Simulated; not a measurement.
# CH5IOSi, SMILES CO[SiH2]I: a rigid torsion scan

Program: an electronic-structure code, Python API.

Interactive session:
```pycon
>>> import dft as az
>>> from ase import Atoms
>>> SETTINGS = {
...     "basis_set": "def2-SVP",
...     "functional": "pbe0",
...     "fmax": 0.02,
...     "level": "mp2",
... }
>>> atoms = Atoms(["C", "O", "Si", "I", "H", "H", "H", "H", "H"], positions=[
...     (0.5083, 1.2717, 0.22),
...     (0.7208, -0.0751, 0.3113),
...     (-0.4768, -1.1366, -0.2141),
...     (0.4408, -3.4054, 0.1292),
...     (0.3087, 1.6086, -0.8527),
...     (-0.4063, 1.6194, 0.8144),
...     (1.3583, 1.8608, 0.5925),
...     (-1.6451, -0.903, 0.5778),
...     (-0.7202, -0.8866, -1.5956),
... ])
>>> # relax first, so that the scan starts from a minimum
>>> first = (
...     az.Crystal.molecule_from_ase(atoms).calculation()
...     .basis(gaussian=SETTINGS["basis_set"])
...     .functional(SETTINGS["functional"])
...     .relax(force_tolerance=SETTINGS["fmax"], max_steps=80)
... )
>>> atoms.positions = first.run(threads=1).report["positions_ang"]
>>> start = atoms.get_dihedral(2, 1, 0, 4)
>>> energies = {}
>>> for turn in range(0, 121, 20):
...     turned = atoms.copy()
...     turned.set_dihedral(2, 1, 0, 4, start + turn, indices=[0, 4, 5, 6])
...     job = az.Crystal.molecule_from_ase(turned).calculation()
...     job = job.basis(gaussian=SETTINGS["basis_set"])
...     job = job.correlation(SETTINGS["level"])
...     energies[round((start + turn) % 360)] = job.run(threads=1).report["free_energy_ev"]
...
>>> floor = min(energies.values())
>>> print("dihedral Si2-O1-C0-H4 (deg)   E - E(min) (kJ/mol)")
dihedral Si2-O1-C0-H4 (deg)   E - E(min) (kJ/mol)
>>> for angle, e in sorted(energies.items()):
...     print(f"{angle:8d} {96.485332 * (e - floor):14.3f}  " + "#" * int(30 * (e - floor) / max(max(energies.values()) - floor, 1e-9)))
...
      19          3.539  ############################
      39          2.629  #####################
      59          2.346  ##################
     299          0.000
     319          0.763  ######
     339          2.478  ####################
     359          3.713  ##############################
```

What to keep in mind:
- The settings weren't tested for convergence.
- The scan is rigid and the energies are electronic, in a modest basis. With rigid groups the curve can differ much from the relaxed path, the start wasn't checked as a minimum of this torsion, and equivalent turns needn't return to the same energy.
- def2 sets replace the cores of elements past krypton by effective core potentials.
- The start is relaxed with a density functional and scanned with the wavefunction method, so it isn't exactly that method's minimum.
- Wall time of the script: 42 s on 1 thread of Arm Neoverse V2, with other jobs on the host, peak memory 0.29 GiB.
